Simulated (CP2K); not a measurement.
# MP2/cc-pVDZ run of BBrCl2 (bromodichloroborane), part 2 of 2

CP2K 2026.2. The steps go on from the part before.

**3. The doublet cation, same level**

Input file qs.inp:

```
&FORCE_EVAL
    METHOD QUICKSTEP
    &DFT
        BASIS_SET_FILE_NAME ./cc_pvdz.basis
        POTENTIAL_FILE_NAME POTENTIAL
        CHARGE 1
        MULTIPLICITY 2
        SPIN_POLARIZED T
        &QS
            METHOD GAPW
            EPS_DEFAULT 1.0E-10
        &END QS
        &MGRID
            CUTOFF 280
            REL_CUTOFF 50
            NGRIDS 4
        &END MGRID
        &POISSON
            PERIODIC NONE
            POISSON_SOLVER MULTIPOLE
        &END POISSON
        &SCF
            SCF_GUESS ATOMIC
            EPS_SCF 1.0E-05
            MAX_SCF 40
            &OT ON
                MINIMIZER CG
                PRECONDITIONER FULL_ALL
            &END OT
            &OUTER_SCF
                EPS_SCF 1.0E-05
                MAX_SCF 5
            &END OUTER_SCF
        &END SCF
        &XC
            &XC_FUNCTIONAL NONE
            &END XC_FUNCTIONAL
            &HF
                FRACTION 1
                &SCREENING
                    EPS_SCHWARZ 1.0E-10
                    SCREEN_ON_INITIAL_P F
                &END SCREENING
                &INTERACTION_POTENTIAL
                    POTENTIAL_TYPE COULOMB
                &END INTERACTION_POTENTIAL
                &MEMORY
                    MAX_MEMORY 1050
                &END MEMORY
            &END HF
            &WF_CORRELATION
                &MP2
                    METHOD DIRECT_CANONICAL
                &END MP2
                MEMORY 900
            &END WF_CORRELATION
        &END XC
        &PRINT
            &MOMENTS
                PERIODIC F
                REFERENCE COM
                MAX_MOMENT 1
            &END MOMENTS
            &MO_CUBES
                NLUMO 2
                NHOMO -1
                WRITE_CUBE F
            &END MO_CUBES
            &LOWDIN ON
            &END LOWDIN
            &HIRSHFELD OFF
            &END HIRSHFELD
        &END PRINT
    &END DFT
    &SUBSYS
        &CELL
            ABC [angstrom] 8.6 9.7 9.7
            PERIODIC NONE
        &END CELL
        &COORD
            Cl     0.582100     0.666000     1.510800
            B      0.037200    -0.038100     0.022100
            Cl     0.444300    -1.679200    -0.365600
            Br    -1.008100     0.991100    -1.187600
        &END COORD
        &TOPOLOGY
            &CENTER_COORDINATES
            &END CENTER_COORDINATES
        &END TOPOLOGY
        &KIND Cl
            BASIS_SET cc-pVDZ
            POTENTIAL ALL
            LEBEDEV_GRID 194
            RADIAL_GRID 100
        &END KIND
        &KIND B
            BASIS_SET cc-pVDZ
            POTENTIAL ALL
            LEBEDEV_GRID 194
            RADIAL_GRID 100
        &END KIND
        &KIND Br
            BASIS_SET cc-pVDZ
            POTENTIAL ALL
            LEBEDEV_GRID 194
            RADIAL_GRID 100
        &END KIND
    &END SUBSYS
&END FORCE_EVAL
&GLOBAL
    PROJECT_NAME qs
    RUN_TYPE ENERGY
    PRINT_LEVEL MEDIUM
&END GLOBAL
```

Started as:

```bash
OMP_NUM_THREADS=1 cp2k.psmp -i qs.inp -o qs.out
```

What it wrote:

```text
CP2K| version string:                                       CP2K version 2026.2
 CP2K| Input file name                                                    qs.inp

 GLOBAL| Basis set file name                                     ./cc_pvdz.basis
 GLOBAL| Potential file name                                           POTENTIAL
 GLOBAL| Coordinate file name                                      __STD_INPUT__
 GLOBAL| Method name                                                        CP2K
 GLOBAL| Project name                                                         qs
 GLOBAL| Run type                                                         ENERGY
 GLOBAL| FFT library                                                       FFTW3
 GLOBAL| Diagonalization library                                       ScaLAPACK
 GLOBAL| Global print level                                               MEDIUM
 GLOBAL| Total number of message passing processes                             1
 GLOBAL| Number of threads for this process                                    1
 GLOBAL| CPU model name                                                  UNKNOWN

 CELL| Volume [angstrom^3]:                                           809.174000
 CELL| Vector a [angstrom]:       8.600     0.000     0.000   |a| =     8.600000
 CELL| Vector b [angstrom]:       0.000     9.700     0.000   |b| =     9.700000
 CELL| Vector c [angstrom]:       0.000     0.000     9.700   |c| =     9.700000
 CELL| Angle (b,c), alpha [degree]:                                    90.000000
 CELL| Angle (a,c), beta  [degree]:                                    90.000000
 CELL| Angle (a,b), gamma [degree]:                                    90.000000
 CELL| Numerically orthorhombic:                                             YES
 CELL| Periodicity                                                          NONE

 GENERATE|  Preliminary Number of Bonds generated:                             0
 GENERATE|  Achieved consistency in connectivity generation.

 PW_GRID| Information for grid number                                          1
 PW_GRID| Cutoff [a.u.]                                                     33.8
 PW_GRID| spherical cutoff:                                                   NO
 PW_GRID|   Bounds   1              0      49                Points:          50
 PW_GRID|   Bounds   2              0      49                Points:          50
 PW_GRID|   Bounds   3              0      49                Points:          50
 PW_GRID| Volume element (a.u.^3)  0.4368E-01     Volume (a.u.^3)      5460.5769
 PW_GRID| Grid span                                                    HALFSPACE

 DFT| Spin unrestricted (spin-polarized) Kohn-Sham calculation               UKS
 DFT| Multiplicity                                                             2
 DFT| Number of spin states                                                    2
 DFT| Charge                                                                   1
 DFT| Self-interaction correction (SIC)                                       NO
 DFT| Cutoffs: density                                              1.000000E-10
 DFT|          gradient                                             1.000000E-10
 DFT|          tau                                                  1.000000E-10
 DFT|          cutoff_smoothing_range                               0.000000E+00
 DFT| XC density smoothing                                                  NONE
 DFT| XC derivatives                                                          PW

 FUNCTIONAL| NO EXCHANGE-CORRELATION FUNCTIONAL USED.

 QS| Method:                                                                GAPW
 QS| Density plane wave grid type                        NON-SPHERICAL FULLSPACE
 QS| Number of grid levels:                                                    4
 QS| Density cutoff [a.u.]:                                                140.0
 QS| Multi grid cutoff [a.u.]: 1) grid level                               140.0
 QS|                           2) grid level                                46.7
 QS|                           3) grid level                                15.6
 QS|                           4) grid level                                 5.2
 QS| Grid level progression factor:                                          3.0
 QS| Relative density cutoff [a.u.]:                                        25.0
 QS| Interaction thresholds: eps_pgf_orb:                                1.0E-05
 QS|                         eps_filter_matrix:                          0.0E+00
 QS|                         eps_core_charge:                            1.0E-12
 QS|                         eps_rho_gspace:                             1.0E-10
 QS|                         eps_rho_rspace:                             1.0E-10
 QS|                         eps_gvg_rspace:                             1.0E-05
 QS|                         eps_ppl:                                    1.0E-02
 QS|                         eps_ppnl:                                   1.0E-07
 QS| GAPW|      One center basis from orbital basis primitives
 QS| GAPW|                   eps_fit:                                    1.0E-04
 QS| GAPW|                   eps_iso:                                    1.0E-12
 QS| GAPW|                   eps_svd:                                    1.0E-08
 QS| GAPW|                   eps_cpc:                                    1.0E-10
 QS| GAPW|   atom-r-grid: quadrature:                                     GC_LOG
 QS| GAPW|      atom-s-grid:  max l :                                          4
 QS| GAPW|      max_l_rho0 :                                                   2

 ATOMIC KIND INFORMATION
[... 215 lines left out ...]
  Decoupling Energy:                                               0.1210501782
[... 1 line left out ...]
 POWELL| Error in trust region
 POWELL| Error in trust region
[... 2 lines left out ...]
  Decoupling Energy:                                               0.1216786394
[... 5 lines left out ...]
  Decoupling Energy:                                               0.1197598116
[... 5 lines left out ...]
  Decoupling Energy:                                               0.1187828756
[... 5 lines left out ...]
  Decoupling Energy:                                               0.1142177275
[... 5 lines left out ...]
  Decoupling Energy:                                               0.1125927100
[... 5 lines left out ...]
  Decoupling Energy:                                               0.1106392186
[... 5 lines left out ...]
  Decoupling Energy:                                               0.1093184075
[... 5 lines left out ...]
  Decoupling Energy:                                               0.1084973594
[... 5 lines left out ...]
  Decoupling Energy:                                               0.1077844499
[... 5 lines left out ...]
  Decoupling Energy:                                               0.1077450697
[... 5 lines left out ...]
  Decoupling Energy:                                               0.1076495967
[... 5 lines left out ...]
  Decoupling Energy:                                               0.1075971493
[... 5 lines left out ...]
  Decoupling Energy:                                               0.1073943698
[... 5 lines left out ...]
  Decoupling Energy:                                               0.1074010690
[... 5 lines left out ...]
  Decoupling Energy:                                               0.1073732393
[... 5 lines left out ...]
  Decoupling Energy:                                               0.1073815172
[... 5 lines left out ...]
  Decoupling Energy:                                               0.1074315731
[... 5 lines left out ...]
  Decoupling Energy:                                               0.1074352366
[... 5 lines left out ...]
  Decoupling Energy:                                               0.1075174929
[... 5 lines left out ...]
  Decoupling Energy:                                               0.1075218488
[... 5 lines left out ...]
  Decoupling Energy:                                               0.1075766053
[... 5 lines left out ...]
  Decoupling Energy:                                               0.1075736105
[... 5 lines left out ...]
  Decoupling Energy:                                               0.1075519515
[... 5 lines left out ...]
  Decoupling Energy:                                               0.1075525632
[... 5 lines left out ...]
  Decoupling Energy:                                               0.1075020429
[... 5 lines left out ...]
  Decoupling Energy:                                               0.1074936652
[... 17 lines left out ...]
  Core Hamiltonian energy:                                  -2613.56588775608452
[... 2 lines left out ...]
  Hartree-Fock Exchange energy:                              -148.30347873642791
[... 17 lines left out ...]
  Step     Update method      Time    Convergence         Total energy    Change
[... 5 lines left out ...]
  Decoupling Energy:                                               0.1078243069
[... 5 lines left out ...]
  Decoupling Energy:                                               0.1123091108
[... 5 lines left out ...]
  Decoupling Energy:                                               0.1091731704
[... 5 lines left out ...]
  Decoupling Energy:                                               0.1088074584
[... 5 lines left out ...]
  Decoupling Energy:                                               0.1088087868
[... 5 lines left out ...]
  Decoupling Energy:                                               0.1088445181
[... 5 lines left out ...]
  Decoupling Energy:                                               0.1088264216
[... 5 lines left out ...]
  Decoupling Energy:                                               0.1088268383
[... 5 lines left out ...]
  Decoupling Energy:                                               0.1088390632
[... 5 lines left out ...]
  Decoupling Energy:                                               0.1088382987
[... 15 lines left out ...]
  Core Hamiltonian energy:                                  -2613.57678753990831
[... 2 lines left out ...]
  Hartree-Fock Exchange energy:                              -148.40400840750004
[... 7 lines left out ...]
  outer SCF loop converged in   2 iterations or  110 steps
[... 5 lines left out ...]
 !-----------------------------------------------------------------------------!
                     Mulliken Population Analysis

 #  Atom  Element  Kind  Atomic population (alpha,beta) Net charge  Spin moment
       1     Cl       1         8.493971     8.457239     0.048790     0.036732
       2     B        2         2.318277     2.394094     0.287630    -0.075817
       3     Cl       1         8.494118     8.457170     0.048712     0.036948
       4     Br       3        17.693635    16.691497     0.614868     1.002137
 # Total charge and spin       37.000000    36.000000     1.000000     1.000000

 !-----------------------------------------------------------------------------!

 LOWDIN POPULATION ANALYSIS

 #  Atom  Element  Kind  Atomic population (alpha,beta) Net charge  Spin moment
       1     Cl       1         8.401517     8.367575     0.230908     0.033941
       2     B        2         2.646623     2.672805    -0.319428    -0.026182
       3     Cl       1         8.401627     8.367490     0.230884     0.034137
       4     Br       3        17.550233    16.592130     0.857637     0.958104
 # Total charge and spin       37.000000    36.000000     1.000000     1.000000

 ELECTRIC/MAGNETIC MOMENTS
  Reference Point [Bohr]              8.01667656     10.31646502      8.22777136
  Charges
    Electronic=    -73.00000000    Core=    74.00000000    Total=     1.00000000
  Dipoles are based on the traditional operator.
  Dipole moment [Debye]
    X= -0.1523840E+01 Y=  0.1487025E+01 Z= -0.1741806E+01  Total=      2.7508577

  Eigenvalues of the occupied subspace spin            1
 ---------------------------------------------
    -490.44648002   -105.05597979   -105.05591142    -65.58107759
     -58.94293947    -58.93593096    -58.93524522    -10.78316894
     -10.78310130    -10.23249576     -8.25053031     -8.25047059
[... 5 lines of this table left out ...]
      -0.76552176     -0.70786633     -0.69064243     -0.66593629
      -0.65709653
 Fermi Energy [eV] :  -17.880506

  Eigenvalues of the occupied subspace spin            2
 ---------------------------------------------
    -490.44178426   -105.05539322   -105.05531471    -65.57816760
     -58.93420246    -58.93352703    -58.93011380    -10.78256853
     -10.78249082    -10.22304205     -8.24935244     -8.24928172
[... 5 lines of this table left out ...]
      -0.70001952     -0.67645559     -0.66472286     -0.65598487
 Fermi Energy [eV] :  -17.850256

  Using OT eigensolver for additional unoccupied orbitals spin            1
  Lowest Eigenvalues of the unoccupied subspace spin            1
 -----------------------------------------------------
 OT| Eigensolver reached convergence in 113 iterations
      -0.13459495     -0.05724069

  Using OT eigensolver for additional unoccupied orbitals spin            2
  Lowest Eigenvalues of the unoccupied subspace spin            2
 -----------------------------------------------------
 OT| Eigensolver reached convergence in 99 iterations
      -0.33939341     -0.13558173

 HOMO - LUMO gap [eV] :   14.217991
 HOMO - LUMO gap [eV] :    8.614892

 MP2 section
 -----------

  Used number of processes per group:                                          1
  Maximum allowed memory usage per MPI process:                       900.00 MiB
  Available memory per MPI process for MP2:                           499.00 MiB

  Unrestricted Canonical Direct Methods:
  Maximum used batch size:                                                    37
  Number of integral recomputations:                                           1
  MP2 Energy Alpha-Alpha =                                     -0.07175581476715

  Maximum used batch size:                                                    36
  Number of integral recomputations:                                           1
  MP2 Energy Beta-Beta=                                        -0.06481781143220

  Maximum used batch size:                                                    37
  Number of integral recomputations:                                           1
  MP2 Energy Alpha-Beta=                                       -0.17194160739752

  Total MP2 Time=                                                      99.870722
  MP2 Coulomb Energy =                                         -0.34649112486258
  MP2 Exchange Energy =                                         0.21252540873084
  MP2 Energy SO component (singlet) =                          -0.34388321479505
  MP2 Energy SS component (triplet) =                          -0.13657362619935
  Scaling factor SO                 =                           1.00000000000000
  Scaling factor SS                 =                           1.00000000000000
  Second order perturbation energy  =                          -0.48045684099440

 ENERGY| Total FORCE_EVAL ( QS ) energy [hartree]          -3516.296773694716194

 MEMORY| Estimated peak process memory [MiB]                                 499

 -------------------------------------------------------------------------------
 ----                             MULTIGRID INFO                            ----
 -------------------------------------------------------------------------------
 count for grid        1:         210901          cutoff [a.u.]          140.00
 count for grid        2:           7008          cutoff [a.u.]           46.67
 count for grid        3:           4363          cutoff [a.u.]           15.56
 count for grid        4:            151          cutoff [a.u.]            5.19
 total gridlevel count  :         222423

 -------------------------------------------------------------------------------
 -                                                                             -
 -                                T I M I N G                                  -
 -                                                                             -
 -------------------------------------------------------------------------------
 SUBROUTINE                       CALLS  ASD         SELF TIME        TOTAL TIME
                                MAXIMUM       AVERAGE  MAXIMUM  AVERAGE  MAXIMUM
 CP2K                                 1  1.0    0.013    0.013  177.491  177.491
 qs_energies                          1  2.0    0.000    0.000  177.206  177.206
 mp2_main                             1  3.0    0.000    0.000   99.874   99.874
 mp2_direct_energy                    3  4.0    0.000    0.000   99.871   99.871
 mp2_canonical_direct_single_ba       3  5.0   98.080   98.080   99.870   99.870
 scf_env_do_scf                       1  3.0    0.000    0.000   76.133   76.133
 qs_ks_update_qs_env                112  5.0    0.001    0.001   56.838   56.838
 rebuild_ks_matrix                  110  6.0    0.000    0.000   56.829   56.829
 qs_ks_build_kohn_sham_matrix       110  7.0    0.018    0.018   56.829   56.829
 scf_env_do_scf_inner_loop          110  4.0    0.009    0.009   44.307   44.307
 hfx_ks_matrix                      110  8.0    0.002    0.002   36.477   36.477
 integrate_four_center              110  9.0    0.023    0.023   36.464   36.464
 integrate_four_center_main         110 10.0    0.013    0.013   32.936   32.936
 integrate_four_center_bin          110 11.0   32.922   32.922   32.922   32.922
 init_scf_loop                        2  4.0    0.000    0.000   31.826   31.826
 -------------------------------------------------------------------------------

 -------------------------------------------------------------------------------
```

Wall time 3 min (1 thread of Arm Neoverse V1, shared host); peak memory 0.55 GiB.

**4. Summary of results**

This closing draws on all 2 parts.

At MP2/cc-pVDZ:

| quantity | value |
| --- | --- |
| singlet BBrCl2: total energy | -3516.70260 Eh |
| singlet BBrCl2: dipole moment (of the density that the program reports) | 0.07 D |
| singlet BBrCl2: HOMO energy (Hartree–Fock orbitals) | -11.61 eV |
| singlet BBrCl2: LUMO energy (Hartree–Fock orbitals) | 2.16 eV |
| singlet BBrCl2: HOMO–LUMO gap (Hartree–Fock orbitals) | 13.76 eV |
| singlet BBrCl2: correlation energy | -502.7 mEh |
| doublet cation: total energy | -3516.29677 Eh |
| doublet cation: HOMO energy (Hartree–Fock orbitals) (highest over α and β) | -17.85 eV |
| doublet cation: LUMO energy (Hartree–Fock orbitals) (lowest over α and β) | -9.24 eV |
| doublet cation: correlation energy | -480.5 mEh |
| doublet cation: ⟨S²⟩ of the reference determinant | 0.758 |
| vertical ionisation energy (to the doublet cation) | 11.043 eV |

What this shows: The vertical ionisation energy comes to 11.04 eV (255 kcal/mol).
